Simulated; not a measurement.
# C4H4O (SMILES C#COC=C): B3LYP/cc-pVDZ

Aim: the electronic atomisation energy of C4H4O at B3LYP/cc-pVDZ, from 4 runs. 

The calculation is run with an electronic-structure code.

49 further runs of the same task are left out: 49 set aside as unsound or not needed. Runs told in other sessions of the task aren't counted.

## 1. The system as given

The species is C4H4O (9 atoms), meant as a singlet with charge 0. SMILES: `C#COC=C`. The shape is that of a PBE0-D4/def2-TZVP optimisation. This is one conformer, not always the lowest.

Bond lengths: C1–C2 1.198 Å, C2–O3 1.295 Å, O3–C4 1.384 Å, C4–C5 1.319 Å, C1–H6 1.063 Å, C4–H7 1.081 Å, C5–H8 1.081 Å, C5–H9 1.083 Å. Angles: C1–C2–O3 177.5°, C2–O3–C4 118.3°, O3–C4–C5 125.6°, C2–C1–H6 179.3°, O3–C4–H7 109.0°, C5–C4–H7 125.4°, C4–C5–H8 119.0°, C4–C5–H9 121.9°, H8–C5–H9 119.1°.

## 2. The energy at B3LYP/cc-pVDZ

Contents of in.yaml:

```yaml
crystal:
  periodic: [false, false, false]
  atoms:
    - {symbol: C, position_ang: [0.660200, 1.980200, 0.871800]}
    - {symbol: C, position_ang: [0.897000, 0.967400, 0.277900]}
    - {symbol: O, position_ang: [1.206000, -0.111200, -0.369100]}
    - {symbol: C, position_ang: [0.210700, -1.043500, -0.602500]}
    - {symbol: C, position_ang: [-1.047000, -0.935700, -0.221200]}
    - {symbol: H, position_ang: [0.461600, 2.882200, 1.397400]}
    - {symbol: H, position_ang: [0.630300, -1.876400, -1.148800]}
    - {symbol: H, position_ang: [-1.736800, -1.731900, -0.461900]}
    - {symbol: H, position_ang: [-1.407900, -0.073700, 0.325400]}
basis:
  gaussian:
    orbitals: cc-pVDZ
hamiltonian:
  xc: {name: B3LYP}
accuracy: high
output: {orbitals: {seedname: orbitals}}
```

Run with:

```bash
$ dft run in.yaml --threads 1 --pin off --max-ram 2610MiB --events-out events.jsonl --progress --plain --runs-dir runs
```

The log of the run:

```text
Warning: RAYON_NUM_THREADS=1 ignored (pool sized by the plan → 1); use --threads N
Functional definition: B3LYP
  name "B3LYP"
  parameter a0 = 0.2
  parameter ax = 0.72
  parameter ac = 0.81
  exchange = (1 - a0 - ax)*slater_x + ax*b88_x + a0*exact_x
  correlation = (1 - ac)*vwn_rpa_c + ac*lyp_c
2045 factors; integrals over basis functions are off by at most 3.0e-9 eV
mean field evaluation 1: about -6250.2074 eV, gradient 5.1e1 eV
mean field evaluation 2: about -6247.5209 eV, gradient 5.9e1 eV
mean field evaluation 4: about -6256.7251 eV, gradient 2.6e0 eV
mean field evaluation 8: about -6256.9720 eV, gradient 8.2e-1 eV
mean field evaluation 16: about -6256.9738 eV, gradient 1.2e-4 eV
mean field -6256.97382810 eV, -229.9395470535 hartree, gradient 3.3e-8 eV, S^2 0.000000; 0 other end points of the search recorded, 0 dependent functions left out
reference -6256.97386713 eV, -229.9395484879 hartree; 18, 18 occupied and 72, 72 virtual orbitals, 2045 factors
Total energy: -6256.97386713 eV, -229.9395484879 hartree
```

Run time: 6.9 s. Hardware: 1 thread of Arm Neoverse V2, shared host; peak memory 0.29 GiB.

## 3. The C atom at the same level

Contents of run.yaml:

```yaml
crystal:
  periodic: [false, false, false]
  atoms:
    - {symbol: C, position_ang: [0.000000, 0.000000, 0.000000]}
basis:
  gaussian:
    orbitals: cc-pVDZ
magnetization:
  spin_polarized: true
  initial_magnetization: 2
hamiltonian:
  xc: {name: B3LYP}
accuracy: high
```

Run the same way, it converges to -37.85197 Eh (log not shown).

## 4. The H atom at the same level

Contents of molecule.yaml:

```yaml
crystal:
  periodic: [false, false, false]
  atoms:
    - {symbol: H, position_ang: [0.000000, 0.000000, 0.000000]}
basis:
  gaussian: {orbitals: cc-pVDZ}
magnetization: {spin_polarized: true, initial_magnetization: 1}
hamiltonian: {xc: {name: B3LYP}}
accuracy: high
```

Run with:

```bash
$ dft run molecule.yaml --threads 1 --pin off --max-ram 2610MiB --events-out events.jsonl --progress --plain --runs-dir runs
```

The log of the run, shortened:

```text
Warning: RAYON_NUM_THREADS=1 ignored (pool sized by the plan → 1); use --threads N
[... 7 set-up lines as earlier in the session ...]
15 factors; integrals over basis functions are off by at most 4.6e-8 eV
mean field evaluation 1: about -13.6397 eV, gradient 1.5e-1 eV
mean field evaluation 2: about -13.6396 eV, gradient 1.5e-1 eV
mean field evaluation 4: about -13.6399 eV, gradient 3.7e-3 eV
mean field evaluation 8: about -13.6399 eV, gradient 7.1e-10 eV
mean field -13.63990421 eV, -0.5012572344 hartree, gradient 7.1e-10 eV, S^2 0.750000; 0 other end points of the search recorded, 0 dependent functions left out
reference -13.63992333 eV, -0.5012579369 hartree; 1, 0 occupied and 4, 5 virtual orbitals, 15 factors
Total energy: -13.63992333 eV, -0.5012579369 hartree
```

It took 0.1 s on 1 thread of Arm Neoverse V2, shared host.

## 5. The O atom

Contents of job.yaml:

```yaml
basis:
  gaussian: {orbitals: cc-pVDZ}
crystal:
  periodic: [false, false, false]
  atoms:
    - {symbol: O, position_ang: [0.000000, 0.000000, 0.000000]}
magnetization: {spin_polarized: true, initial_magnetization: 2}
hamiltonian: {xc: {name: B3LYP}}
accuracy: high
```

Run the same way, it converges to -75.06850 Eh (log not shown).

## 6. Outcome

Level: B3LYP/cc-pVDZ.

```
                     quantity          value
       molecule: total energy  -229.93955 Eh
        molecule: HOMO energy       -6.63 eV
        molecule: LUMO energy        0.08 eV
      molecule: HOMO–LUMO gap        6.71 eV
         C atom: total energy   -37.85197 Eh
                 C atom: ⟨S²⟩          2.002
         H atom: total energy    -0.50126 Eh
                 H atom: ⟨S²⟩          0.750
         O atom: total energy   -75.06850 Eh
                 O atom: ⟨S²⟩          2.002
electronic atomisation energy      39.677 eV
```

Taking the molecule apart into free atoms costs 39.68 eV (3828 kJ/mol), before zero-point energy and without spin-orbit coupling.
